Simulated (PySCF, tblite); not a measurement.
**C₃H₇BCl₂Ge: geometry, infrared bands and NMR shifts**

What infrared bands and NMR shifts should C₃H₇BCl₂Ge (`C=[C](C)[GeH2][B](Cl)Cl`) show?

Programs: tblite 0.8.0 and PySCF 2.14.0, with density-fitted response routines of our own. Each step states its level of theory. These are calculated values for one molecule in the gas phase, unless marked as measured. Atoms count from 0, in the outputs and in this text.

## Step 1: The starting structure

14 atoms, charge 0, multiplicity 1; geometry from: force field or distance geometry start.

Bonds of the start (Å): C0–C1 1.33, C1–C2 1.51, C1–Ge3 1.92, Ge3–B4 2.01, B4–Cl5 1.85, B4–Cl6 1.85, C0–H7 1.08, C0–H8 1.09, C2–H9 1.10, C2–H10 1.11, C2–H11 1.11, Ge3–H12 1.57, Ge3–H13 1.56.

## Step 2: Optimising the geometry with GFN2-xTB

The job: settings as JSON, then the geometry in Å.

```
{"job": {"kind": "relax", "xc": "GFN2-xTB", "basis": "xTB"}, "charge": 0, "multiplicity": 1}
C      0.817800    -0.252500    -1.514800
C      0.714800    -0.094300    -0.198500
C      1.833500     0.562800     0.580800
Ge    -0.845900    -0.729200     0.731100
B     -2.466600     0.250100     0.065000
Cl    -3.812600    -0.669200    -0.808400
Cl    -2.536600     2.091700     0.176700
H      1.687300     0.109200    -2.051600
H      0.015400    -0.731700    -2.070300
H      2.764600    -0.004100     0.452400
H      1.578500     0.606000     1.657900
H      1.963700     1.600500     0.209200
H     -0.704600    -0.484200     2.272200
H     -1.010200    -2.255700     0.476100
```

Run with:

```bash
$ OMP_NUM_THREADS=1 python probes_run.py task.json out
```

One launch serves the whole session: the jobs run in the order shown.

What it wrote:

```text
step      E/eV     max force
  0    -605.39076    2.152
  1    -605.61297    1.687
  2    -605.79300    0.890
  3    -605.81716    0.570
  4    -605.83400    0.291
  5    -605.84587    0.255
  6    -605.84912    0.186
  7    -605.85316    0.139
  8    -605.85493    0.109
  9    -605.85682    0.111
 10    -605.85820    0.112
 11    -605.85940    0.137
 12    -605.86024    0.118
 13    -605.86077    0.067
 14    -605.86101    0.035
 15    -605.86111    0.026
 16    -605.86116    0.023
 17    -605.86121    0.023
 18    -605.86127    0.026
 19    -605.86136    0.030
 20    -605.86146    0.029
 21    -605.86158    0.025
 22    -605.86169    0.024
 23    -605.86179    0.029
 24    -605.86191    0.036
 25    -605.86203    0.033
 26    -605.86212    0.025
 27    -605.86220    0.022
 28    -605.86227    0.025
 29    -605.86236    0.033
 30    -605.86246    0.034
 31    -605.86255    0.025
 32    -605.86262    0.022
 33    -605.86267    0.023
 34    -605.86273    0.022
 35    -605.86279    0.025
 36    -605.86286    0.021
 37    -605.86291    0.019
 38    -605.86295    0.014
 39    -605.86298    0.015
 40    -605.86303    0.020
 41    -605.86310    0.026
 42    -605.86320    0.030
 43    -605.86329    0.024
 44    -605.86339    0.029
 45    -605.86349    0.028
 46    -605.86357    0.024
 47    -605.86362    0.016
 48    -605.86365    0.012
 49    -605.86367    0.014
 50    -605.86372    0.022
 51    -605.86380    0.031
 52    -605.86389    0.030
 53    -605.86397    0.022
 54    -605.86403    0.022
 55    -605.86413    0.031
 56    -605.86429    0.047
 57    -605.86449    0.048
 58    -605.86467    0.033
 59    -605.86477    0.023
 60    -605.86484    0.025
 61    -605.86490    0.027
 62    -605.86497    0.025
 63    -605.86505    0.027
 64    -605.86515    0.038
 65    -605.86533    0.054
 66    -605.86561    0.071
 67    -605.86579    0.068
 68    -605.86624    0.045
 69    -605.86654    0.042
 70    -605.86690    0.061
 71    -605.86733    0.090
 72    -605.86797    0.095
 73    -605.86893    0.078
 74    -605.86957    0.059
 75    -605.86994    0.101
 76    -605.86822    0.207
 77    -605.87107    0.100
 78    -605.87175    0.087
 79    -605.87364    0.194
 80    -605.87488    0.092
 81    -605.87544    0.097
 82    -605.87434    0.261
 83    -605.87751    0.091
 84    -605.87880    0.095
 85    -605.88276    0.280
 86    -605.88757    0.080
 87    -605.89025    0.071
 88    -605.89199    0.117
 89    -605.89284    0.085
 90    -605.89393    0.078
 91    -605.89711    0.096
 92    -605.89950    0.137
 93    -605.90102    0.108
 94    -605.90319    0.115
 95    -605.90565    0.131
 96    -605.90766    0.126
 97    -605.90955    0.126
 98    -605.91061    0.078
 99    -605.91110    0.086
100    -605.91155    0.070
101    -605.91215    0.044
102    -605.91281    0.060
103    -605.91336    0.064
104    -605.91448    0.079
105    -605.91638    0.086
106    -605.91945    0.118
107    -605.92252    0.137
108    -605.91100    0.528
109    -605.92594    0.105
110    -605.92687    0.097
111    -605.92844    0.112
112    -605.92907    0.105
113    -605.93043    0.068
114    -605.93126    0.083
115    -605.93220    0.094
116    -605.93316    0.074
117    -605.93374    0.105
118    -605.93437    0.078
119    -605.93492    0.048
120    -605.93595    0.082
121    -605.93641    0.065
122    -605.93698    0.066
123    -605.93740    0.042
124    -605.93771    0.036
125    -605.93799    0.048
126    -605.93814    0.034
127    -605.93822    0.023
128    -605.93830    0.024
129    -605.93840    0.023
130    -605.93849    0.027
131    -605.93864    0.033
132    -605.93880    0.030
133    -605.93899    0.033
134    -605.93916    0.034
135    -605.93931    0.029
136    -605.93938    0.025
137    -605.93946    0.017
138    -605.93949    0.015
139    -605.93953    0.012
140    -605.93957    0.014
141    -605.93964    0.024
142    -605.93971    0.026
143    -605.93980    0.030
144    -605.93992    0.038
145    -605.94011    0.039
146    -605.94038    0.045
147    -605.94070    0.052
148    -605.94101    0.056
149    -605.94132    0.039
150    -605.94168    0.041
151    -605.94204    0.057
152    -605.94263    0.074
153    -605.94346    0.076
154    -605.94445    0.086
155    -605.94534    0.145
156    -605.94523    0.245
157    -605.94768    0.091
158    -605.94855    0.066
159    -605.95002    0.075
160    -605.95098    0.128
161    -605.95172    0.054
162    -605.95225    0.049
163    -605.95310    0.071
164    -605.95356    0.050
165    -605.95413    0.060
166    -605.95442    0.034
167    -605.95459    0.036
168    -605.95467    0.023
169    -605.95472    0.018
170    -605.95475    0.013
171    -605.95480    0.014
172    -605.95485    0.021
173    -605.95494    0.023
174    -605.95504    0.023
175    -605.95508    0.012
176    -605.95509    0.011
177    -605.95510    0.006
```

Along the way: (not every step is listed)

```
step  energy from step 0 (eV)  largest force (eV/Å)
   0                   0.0000                2.1522
   1                  -0.2222                1.6866
   2                  -0.4022                0.8900
   3                  -0.4264                0.5699
   4                  -0.4432                0.2914
   5                  -0.4551                0.2552
   6                  -0.4584                0.1862
   7                  -0.4624                0.1385
   8                  -0.4642                0.1094
  24                  -0.4711                0.0364
  40                  -0.4723                0.0205
  56                  -0.4735                0.0466
  72                  -0.4772                0.0951
  88                  -0.5012                0.1172
 104                  -0.5237                0.0789
 120                  -0.5452                0.0822
 136                  -0.5486                0.0255
 152                  -0.5519                0.0738
 168                  -0.5639                0.0228
 172                  -0.5641                0.0212
 173                  -0.5642                0.0234
 174                  -0.5643                0.0227
 175                  -0.5643                0.0118
 176                  -0.5643                0.0114
 177                  -0.5643                0.0061
```

Distances of close pairs at the start and the end, largest changes first:

```
   bond  before (Å)  after (Å)  change (Å)
 B4–Cl5       1.849      1.707      -0.142
 B4–Cl6       1.846      1.710      -0.136
Ge3–H12       1.567      1.503      -0.064
Ge3–H13       1.556      1.499      -0.057
 C1–Ge3       1.924      1.972      +0.048
 Ge3–B4       2.007      2.029      +0.022
 C2–H11       1.110      1.088      -0.022
  C1–C2       1.513      1.496      -0.018
```

The end geometry stands in the next job.

## Step 3: Vibrational analysis with GFN2-xTB

The job: settings as JSON, then the geometry in Å.

```
{"job": {"kind": "ir", "xc": "GFN2-xTB", "basis": "xTB"}, "charge": 0, "multiplicity": 1}
C      1.221319    -0.726145    -1.461614
C      0.759970    -0.220827    -0.328613
C      1.413224     0.928741     0.370265
Ge    -0.878162    -0.912934     0.523345
B     -2.365690     0.466531     0.471312
Cl    -3.671548     0.315562    -0.618114
Cl    -2.287253     1.859798     1.459307
H      2.106561    -0.340034    -1.945346
H      0.731051    -1.552763    -1.950336
H      1.715138     0.627261     1.373448
H      0.707586     1.753772     0.475748
H      2.288775     1.281846    -0.170853
H     -0.504760    -1.279312     1.932195
H     -1.236889    -2.201970    -0.152911
```

What it wrote:

```text
mode    cm-1     km/mol
  1      14.2      0.09
  2      30.8      0.08
  3      56.9      0.51
  4     114.2      1.61
  5     134.9      0.50
  6     191.6      6.17
  7     222.6      1.05
  8     300.1      4.96
  9     317.7      4.03
 10     353.7      0.58
 11     387.9     22.38
 12     428.1     31.66
 13     539.0      1.48
 14     638.5      1.01
 15     654.9    129.22
 16     706.7     92.31
 17     760.6     55.23
 18     784.9     44.10
 19     843.7    160.82
 20     899.0     42.57
 21     952.3      4.57
 22    1004.8      7.35
 23    1035.4      1.08
 24    1178.1     13.90
 25    1392.1      7.07
 26    1408.8      1.20
 27    1470.3      7.03
 28    1475.1      6.09
 29    1685.3      4.93
 30    1974.5    269.98
 31    2037.5    442.02
 32    2984.2     28.57
 33    3000.0     17.18
 34    3023.7     34.91
 35    3062.3     38.06
 36    3094.1     39.29
```

The strongest bands and the atoms that carry them (share of the mass-weighted mode):

```
cm⁻¹  km/mol                        atoms
 655   129.2  H13 58 %, H12 11 %, H8 11 %
 707    92.3   H8 32 %, H12 28 %, H7 27 %
 761    55.2                      B4 76 %
 785    44.1                      B4 84 %
 844   160.8           H13 50 %, H12 48 %
 899    42.6    H7 42 %, H8 32 %, C0 23 %
1974   270.0           H12 71 %, H13 29 %
2038   442.0           H13 70 %, H12 28 %
```

## Step 4: NMR shieldings: PBE0/pcSseg-1

The job, as its differences from that of step 3:

```diff
@@ -1,2 +1,2 @@
-{"job": {"kind": "ir", "xc": "GFN2-xTB", "basis": "xTB"}, "charge": 0, "multiplicity": 1}
+{"job": {"kind": "nmr", "xc": "PBE0", "basis": "pcSseg-1"}, "charge": 0, "multiplicity": 1}
 C      1.221319    -0.726145    -1.461614
```

Method: GIAO PBE0/pcSseg-1 NMR shielding, non-relativistic, gas phase.

What it wrote:

```text
coarse grid: 58072 points
cycle   1  E = -3139.7339621243  dE =  1.198e-01  |g| = 9.035e-01  |ddm| = 3.540e+00
cycle   2  E = -3139.6926707478  dE =  4.129e-02  |g| = 9.473e-01  |ddm| = 1.040e+00
cycle   3  E = -3139.8070715976  dE = -1.144e-01  |g| = 1.140e-01  |ddm| = 7.147e-01
cycle   4  E = -3139.8099569099  dE = -2.885e-03  |g| = 4.624e-02  |ddm| = 1.504e-01
cycle   5  E = -3139.8105146417  dE = -5.577e-04  |g| = 6.776e-03  |ddm| = 4.533e-02
cycle   6  E = -3139.8105248249  dE = -1.018e-05  |g| = 1.611e-03  |ddm| = 9.003e-03
cycle   7  E = -3139.8105253007  dE = -4.758e-07  |g| = 6.357e-04  |ddm| = 1.985e-03
final grid: 118968 points
cycle   8  E = -3139.8105187519  dE =  9.127e-08  |g| = 9.974e-04  |ddm| = 2.267e-03
cycle   9  E = -3139.8105183001  dE =  4.518e-07  |g| = 1.666e-03  |ddm| = 2.306e-03
cycle  10  E = -3139.8105189999  dE = -6.998e-07  |g| = 1.556e-04  |ddm| = 1.413e-03
cycle  11  E = -3139.8105190060  dE = -6.145e-09  |g| = 1.146e-05  |ddm| = 1.422e-04
cycle  12  E = -3139.8105190060  dE = -7.731e-12  |g| = 3.015e-06  |ddm| = 1.523e-05
converged SCF energy = -3139.8105190060

GIAO shielding tensors (ppm)
atom      isotropic    diamagn.    paramagn.     s11        s22        s33       span
  0 C       53.343     252.661    -199.318    -58.006     77.805    140.230    198.236
  1 C       35.568     263.584    -228.016    -73.010     16.971    162.745    235.755
  2 C      157.695     246.703     -89.009    142.936    145.167    184.981     42.045
  3 Ge    1544.105    2755.020   -1210.915   1456.957   1568.073   1607.284    150.327
  4 B       25.697     192.869    -167.172    -43.012     24.812     95.292    138.304
  5 Cl     554.593    1147.100    -592.507    176.668    603.661    883.450    706.783
  6 Cl     562.304    1147.749    -585.445    183.352    608.631    894.929    711.577
  7 H       25.659      30.778      -5.119     22.210     24.886     29.882      7.672
  8 H       26.117      31.615      -5.498     22.582     23.839     31.930      9.347
  9 H       29.487      29.443       0.043     25.635     28.247     34.577      8.941
 10 H       29.407      30.273      -0.867     23.978     30.559     33.684      9.706
 11 H       29.659      30.000      -0.341     25.845     27.636     35.496      9.651
 12 H       27.665      29.344      -1.678     22.080     22.574     38.342     16.262
 13 H       27.880      30.137      -2.257     21.488     23.176     38.976     17.489
```

Run time: 58 s. Hardware: 1 thread of Arm Neoverse N1, shared host; peak memory 0.81 GiB.

The references, computed at this level on geometries of the same kind, shield at (ppm): 1H TMS 31.72, 13C TMS 186.9, 11B BF3·OEt2 100.1, 73Ge GeMe4 1331, 35Cl HCl 950. Their shielding less the atom's gives the shift. The references are single molecules in the gas phase. Atoms listed in one row are averaged.

```
       atoms                             environment  σ (ppm)  δ (ppm)
          C1         fully substituted alkene carbon     35.6    151.4
          C0                    terminal =CH2 carbon     53.3    133.6
          C2                   allylic methyl carbon    157.7     29.2
          H7      hydrogen on a terminal =CH2 carbon    25.66     6.06
          H8      hydrogen on a terminal =CH2 carbon    26.12     5.60
    H12, H13  hydrogen on a germanium bonded to C, B    27.77     3.94
H9, H10, H11    hydrogen on an allylic methyl carbon    29.52     2.20
         Ge3           germanium bonded to C, B, 2 H     1544     -213
          B4                boron bonded to 2 Cl, Ge     25.7     74.4
    Cl5, Cl6                    chlorine bonded to B      558      391
```

Charges from the same density, by scheme (e):

```
   atoms  Mulliken    IAO  Hirshfeld  ESP fit
      C0     -0.06  -0.31      -0.11    -0.56
      C1     -0.66  -0.18      -0.07     0.20
      C2     -0.16  -0.42      -0.12    -0.45
     Ge3      0.35   0.47       0.23     0.15
      B4      0.21  -0.11       0.08     0.17
Cl5, Cl6     -0.14  -0.01      -0.04    -0.09
```

Mayer bond orders: C0–C1 1.97, C1–C2 1.04, C1–Ge3 0.84, Ge3–B4 0.89, B4–Cl5 1.20, B4–Cl6 1.17.

## Step 5: Outcome

| quantity | value |
| --- | --- |
| strongest single infrared mode (GFN2-xTB) | 2038 cm⁻¹, 442 km/mol |
| zero-point energy (GFN2-xTB) | 56.0 kcal/mol |
| 13C shifts against TMS (PBE0/pcSseg-1) | 151.4, 133.6, 29.2 ppm |
| 1H shifts against TMS (PBE0/pcSseg-1, means over atoms taken as alike) | 6.06, 5.60, 3.94, 2.20 ppm |
| 73Ge shifts against GeMe4 (PBE0/pcSseg-1) | -213 ppm |
| 11B shifts against BF3·OEt2 (PBE0/pcSseg-1) | 74.4 ppm |
| 35Cl shifts against HCl (PBE0/pcSseg-1, means over atoms taken as alike) | 391 ppm |

**Reading.** The optimisation took 177 steps and gained 0.564 eV; among the close pairs (by a distance rule), B4–Cl5 changed most, from 1.849 to 1.707 Å. No mode is imaginary among the 36: a minimum at this level. The strongest single mode, at 2038 cm⁻¹, moves mainly H13. Unscaled tight-binding wavenumbers are off by several per cent, some by more. Its intensities can rank the bands wrongly. C1 (fully substituted alkene carbon) lies farthest downfield among carbon, at 151.4 ppm; the olefinic region. At PBE0/pcSseg-1: The widest tensor belongs to Cl5, Cl6: span 709 ppm, with a paramagnetic part of -589 ppm. Spin-orbit coupling is left out, which matters for shieldings and couplings at and beside the heavy atoms.
